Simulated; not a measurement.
# LaTl (CsCl type): a single-point run

The task is a single-point run on LaTl (CsCl type). The structure is shown as the input types it.

Program: an electronic-structure code. Level of theory: DFT PBE, scalar-relativistic, plane waves, PAW. These are calculated values, not measurements.

## Step 1: The starting structure

Symmetry: Pm-3m, No. 221, cubic system. Conventional cell: a = 3.936 Å, b = 3.936 Å, c = 3.936 Å, α = 90.00°, β = 90.00°, γ = 90.00°. La (site symmetry m-3m) is surrounded by 8 Tl at 3.41 Å. Tl (site symmetry m-3m) has 8 La at 3.41 Å as nearest neighbours.

As a file:

```
CELL_PARAMETERS angstrom
3.93600 0.00000 0.00000
0.00000 3.93600 0.00000
0.00000 0.00000 3.93600
ATOMIC_POSITIONS crystal
La 0.00000 0.00000 0.00000
Tl 0.50000 0.50000 0.50000
```

## Step 2: The run

The input, input.yaml:

```yaml
crystal:
  lattice:
    - [3.9359980666, 0.0, 0.0]
    - [0.0, 3.9359980666, 0.0]
    - [0.0, 0.0, 3.9359980666]
  atoms:
    - { symbol: La, position: [0.0, 0.0, 0.0] }
    - { symbol: Tl, position: [0.5, 0.5, 0.5] }
basis:
  ecutwfc: 420
  ecutrho_ratio: 2
kpoints:
  mp_grid: { grid: [8, 8, 8] }
hamiltonian:
  xc: pbe
scf:
  occupations: { method: gaussian, width: 0.05 }
  max_iter: 50
output:
  forces: true
  stress: true
```

Command:

```console
$ dft run input.yaml --threads 4 --pin off --max-ram 6144MiB --backend cpu --events-out ev --progress --plain --runs-dir out
```

What happens when this is run?

The run converged and reported no error, with warnings (cutoff below recommended). Its log warns: «basis.ecutrho_ratio = 2 (ecutrho = 840 eV) is below the records' recommended 1680 eV»

In the input, basis.ecutrho_ratio is 2. The risk: density grid too coarse. It still converged here, which does not make the setting sound.

Run again and compare: set basis.ecutrho_ratio to 4.

Cost: of two timed runs behind this (inputs of 2 atoms), the shorter needed 0.83 s of wall time and the longer 0.97 s, on 4 threads of Arm Neoverse V1. Of these: PBE single point, 0.83 s. The hosts were shared, so the times are rough. The program was a development build.
